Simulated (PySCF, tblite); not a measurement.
# CBrF3: changes of charge, part 2 of 2

tblite 0.8.0 and PySCF 2.14.0. Atoms count from 0.

## 12. Single point (CBrF3): wB97X-D3(BJ)/ma-def2-TZVP

Geometry: PBE0-D3(BJ)/def2-SVP, that of another charge or spin state.

What the job is given:

```
{"job": {"kind": "sp", "xc": "wB97X", "basis": "ma-def2-TZVP", "d3": "d3bj", "grid": 2}, "charge": 0, "multiplicity": 1}
F     -0.542860    -0.651867    -1.072731
C     -0.319359    -0.009539    -0.010328
F     -0.574797    -0.611377     1.068508
F     -0.568109     1.229497    -0.038215
Br     2.022477     0.048993     0.018190
```

What it wrote:

```text
coarse grid: 28416 points
cycle   1  E = -2911.5987844056  dE =  9.991e-03  |g| = 1.063e+00  |ddm| = 1.781e+00
cycle   2  E = -2911.5587739174  dE =  4.001e-02  |g| = 1.287e+00  |ddm| = 1.345e+00
cycle   3  E = -2911.8406653515  dE = -2.819e-01  |g| = 8.557e-02  |ddm| = 6.915e-01
cycle   4  E = -2911.8413663960  dE = -7.010e-04  |g| = 3.341e-02  |ddm| = 6.321e-02
cycle   5  E = -2911.8415283216  dE = -1.619e-04  |g| = 6.621e-03  |ddm| = 3.195e-02
cycle   6  E = -2911.8415419428  dE = -1.362e-05  |g| = 2.728e-03  |ddm| = 1.065e-02
cycle   7  E = -2911.8415445163  dE = -2.574e-06  |g| = 8.058e-04  |ddm| = 4.506e-03
final grid: 59096 points
cycle   8  E = -2911.8415220570  dE = -3.075e-07  |g| = 7.152e-04  |ddm| = 1.598e-03
cycle   9  E = -2911.8415221187  dE = -6.168e-08  |g| = 6.150e-04  |ddm| = 8.017e-04
cycle  10  E = -2911.8415221785  dE = -5.973e-08  |g| = 8.900e-05  |ddm| = 3.504e-04
cycle  11  E = -2911.8415221843  dE = -5.813e-09  |g| = 4.679e-05  |ddm| = 2.207e-04
converged SCF energy = -2911.8415221843
```

Wall time 5.6 s (1 thread of Intel Xeon 6975P-C, shared host); peak memory 0.7 GiB.

## 13. Single point (CBrF₃+ (doublet), FC(F)=[F+].[Br]): wB97X-D3(BJ)/ma-def2-TZVP

Geometry: PBE0-D3(BJ)/def2-SVP.

What the job is given:

```
{"job": {"kind": "sp", "xc": "wB97X", "basis": "ma-def2-TZVP", "d3": "d3bj", "grid": 2}, "charge": 1, "multiplicity": 2}
F     -0.542860    -0.651867    -1.072731
C     -0.319359    -0.009539    -0.010328
F     -0.574797    -0.611377     1.068508
F     -0.568109     1.229497    -0.038215
Br     2.022477     0.048993     0.018190
```

What it wrote:

```text
final grid: 59096 points
cycle   1  E = -2911.4460311373  dE = -4.545e-02  |g| = 2.087e-01  |ddm| = 5.511e-01
cycle   2  E = -2911.4513383038  dE = -5.307e-03  |g| = 1.810e-01  |ddm| = 2.784e-01
cycle   3  E = -2911.4572741954  dE = -5.936e-03  |g| = 1.079e-02  |ddm| = 8.892e-02
cycle   4  E = -2911.4573371156  dE = -6.292e-05  |g| = 6.825e-03  |ddm| = 1.163e-02
cycle   5  E = -2911.4573578150  dE = -2.070e-05  |g| = 2.146e-03  |ddm| = 5.297e-03
cycle   6  E = -2911.4573645655  dE = -6.750e-06  |g| = 6.945e-04  |ddm| = 4.774e-03
cycle   7  E = -2911.4573661352  dE = -1.570e-06  |g| = 4.079e-04  |ddm| = 2.112e-03
cycle   8  E = -2911.4573667291  dE = -5.939e-07  |g| = 1.981e-04  |ddm| = 1.445e-03
cycle   9  E = -2911.4573668850  dE = -1.558e-07  |g| = 1.126e-04  |ddm| = 8.351e-04
cycle  10  E = -2911.4573669094  dE = -2.441e-08  |g| = 4.574e-05  |ddm| = 3.256e-04
cycle  11  E = -2911.4573669135  dE = -4.107e-09  |g| = 1.336e-05  |ddm| = 1.519e-04
converged SCF energy = -2911.4573669135
```

It took 10 s on 1 thread of Intel Xeon 6975P-C, shared host; peak memory 0.73 GiB.

## 14. Single point (CBrF3): wB97X-D3(BJ)/ma-def2-TZVP in acetonitrile

Geometry: PBE0-D3(BJ)/def2-SVP.

What the job is given:

```
{"job": {"kind": "sp", "xc": "wB97X", "basis": "ma-def2-TZVP", "d3": "d3bj", "grid": 2, "solvent": "acetonitrile"}, "charge": 0, "multiplicity": 1}
F     -0.569788    -0.611515    -1.079211
C     -0.112055     0.004737    -0.008374
F     -0.595871    -0.587594     1.064391
F     -0.522703     1.256287    -0.026904
Br     1.817660    -0.056209     0.015727
```

What it wrote:

```text
final grid: 59096 points
cycle   1  E = -2911.8854832742  dE = -3.861e-05  |g| = 4.237e-03  |ddm| = 5.281e-02
cycle   2  E = -2911.8854860789  dE = -2.805e-06  |g| = 3.538e-03  |ddm| = 1.224e-02
cycle   3  E = -2911.8854878494  dE = -1.770e-06  |g| = 6.389e-04  |ddm| = 2.265e-03
cycle   4  E = -2911.8854880078  dE = -1.584e-07  |g| = 2.144e-04  |ddm| = 1.954e-03
cycle   5  E = -2911.8854880288  dE = -2.104e-08  |g| = 6.319e-05  |ddm| = 7.180e-04
cycle   6  E = -2911.8854880302  dE = -1.338e-09  |g| = 1.537e-05  |ddm| = 1.142e-04
converged SCF energy = -2911.8854880302
```

Wall time 4.2 s (1 thread of Intel Xeon 6975P-C, shared host); peak memory 0.72 GiB.

## 15. Single point (CBrF3+ (doublet), FC(F)=[F+].[Br]): wB97X-D3(BJ)/ma-def2-TZVP in acetonitrile

Geometry: PBE0-D3(BJ)/def2-SVP.

What the job is given:

```
{"job": {"kind": "sp", "xc": "wB97X", "basis": "ma-def2-TZVP", "d3": "d3bj", "grid": 2, "solvent": "acetonitrile"}, "charge": 1, "multiplicity": 2}
F     -0.542860    -0.651867    -1.072731
C     -0.319359    -0.009539    -0.010328
F     -0.574797    -0.611377     1.068508
F     -0.568109     1.229497    -0.038215
Br     2.022477     0.048993     0.018190
```

What it wrote:

```text
final grid: 59096 points
cycle   1  E = -2911.5540264797  dE = -3.830e-04  |g| = 1.437e-02  |ddm| = 9.487e-02
cycle   2  E = -2911.5540512622  dE = -2.478e-05  |g| = 1.358e-02  |ddm| = 2.632e-02
cycle   3  E = -2911.5541068954  dE = -5.563e-05  |g| = 1.653e-03  |ddm| = 6.215e-03
cycle   4  E = -2911.5541080541  dE = -1.159e-06  |g| = 4.477e-04  |ddm| = 1.972e-03
cycle   5  E = -2911.5541083232  dE = -2.691e-07  |g| = 1.509e-04  |ddm| = 1.483e-03
cycle   6  E = -2911.5541083593  dE = -3.613e-08  |g| = 7.602e-05  |ddm| = 2.693e-04
cycle   7  E = -2911.5541083804  dE = -2.104e-08  |g| = 5.404e-05  |ddm| = 2.035e-04
cycle   8  E = -2911.5541084000  dE = -1.967e-08  |g| = 3.901e-05  |ddm| = 2.378e-04
cycle   9  E = -2911.5541084197  dE = -1.969e-08  |g| = 2.473e-05  |ddm| = 3.537e-04
cycle  10  E = -2911.5541084248  dE = -5.062e-09  |g| = 1.915e-05  |ddm| = 1.620e-04
converged SCF energy = -2911.5541084248
```

Run time: 9.3 s. Hardware: 1 thread of Intel Xeon 6975P-C, shared host; peak memory 0.73 GiB.

## 16. Changes of charge: wB97X-D3(BJ)/ma-def2-TZVP

This step combines the energies above: geometries from PBE0-D3(BJ)/def2-SVP, zero-point and thermal terms from PBE0-D3(BJ)/def2-SVP.

What the job is given:

```
{"job": {"kind": "rx", "dirs": [1], "geom": {"xc": "PBE0", "basis": "def2-SVP", "d3": "d3bj", "grid": 1}, "hess": 1, "level": {"xc": "wB97X", "basis": "ma-def2-TZVP", "d3": "d3bj", "solvents": ["acetonitrile"]}}, "charge": 0, "multiplicity": 1}
F     -0.569788    -0.611515    -1.079211
C     -0.112055     0.004737    -0.008374
F     -0.595871    -0.587594     1.064391
F     -0.522703     1.256287    -0.026904
Br     1.817660    -0.056209     0.015727
```

Output (the driver's rows laid out field by field):

```text
ionisation and electron attachment, wB97X-D3(BJ)/ma-def2-TZVP // PBE0-D3(BJ)/def2-SVP

row 1
  change                  oxidation
  charge                  1
  multiplicity            2
  vertical_ev             11.999
  vertical_s2             0.753
  formula                 CBrF3
  smiles                  FC(F)=[F+].[Br]
  kept                    no
  pieces                  2
  point_group             C3v
  adiabatic_electronic_ev 11.6171
  adiabatic_ev            11.6028
  free_energy_ev          11.5486
  s2                      0.754
  bonds_moved             1 4 1.931 2.343; 0 1 1.318 1.261; 1 2 1.317 1.261; 1 3 1.317 1.264
  spin_on                 4 Br 1.024
  charge_moved            4 Br 0.418; 1 C 0.206; 2 F 0.127; 0 F 0.127
  vertical_back_ev        10.4534
  relaxation_parent_ev    1.1637
  relaxation_ion_ev       0.3818
  reorganisation_ev       1.5455
  solution                solvent acetonitrile, absolute_potential_v 8.9488, solvation_parent_kj -3.15, solvation_ion_kj -253.99
```

Run time: 3.3 min. Hardware: 1 thread of Intel Xeon 6975P-C, shared host; peak memory 0.73 GiB.

Energy taken up on oxidation, or given off on reduction (eV; adiabatic with zero-point energy):

```csv
change,product,vertical,adiabatic,free energy,reorganisation,⟨S²⟩
oxidation (multiplicity 2),FC(F)=[F+].[Br] (rearranged),12.00,11.60,11.55,1.55,0.75
```

On oxidation to multiplicity 2 charge changes most on Br4 (+0.42 e), C1 (+0.21 e), F2 (+0.13 e); the spin sits on Br4 (1.02); the bond C1–Br4 goes from 1.931 to 2.343 Å; the absolute potential is 8.95 V in acetonitrile.

## 17. Summary of results

What follows sums up all 2 parts.

```
                                     quantity                                  value
    strongest single infrared mode (GFN2-xTB)                  1120 cm⁻¹, 326 km/mol
                 zero-point energy (GFN2-xTB)                           8.1 kcal/mol
                                  point group                                    C3v
         rotational constants (main isotopes)                   5.79, 2.10, 2.10 GHz
ionisation energy (wB97X-D3(BJ)/ma-def2-TZVP)  vertical 12.00 eV, adiabatic 11.60 eV
```

**Reading.** All 9 modes are real, so the xTB geometry is a minimum. GFN2-xTB is a fitted tight-binding method: band positions and strengths are rough. Its intensities can rank the bands wrongly. With PBE0/def2-SVP, its start was all but relaxed already: 2 steps gained 1.1 meV. Steps that list no spin-orbit terms leave them out, which matters at and beside the heavy atoms. At wB97X-D3(BJ)/ma-def2-TZVP, relaxation with the zero-point term after oxidation moves the energy taken up from 12.00 eV (vertical) to 11.60 eV (adiabatic, with zero-point energy).
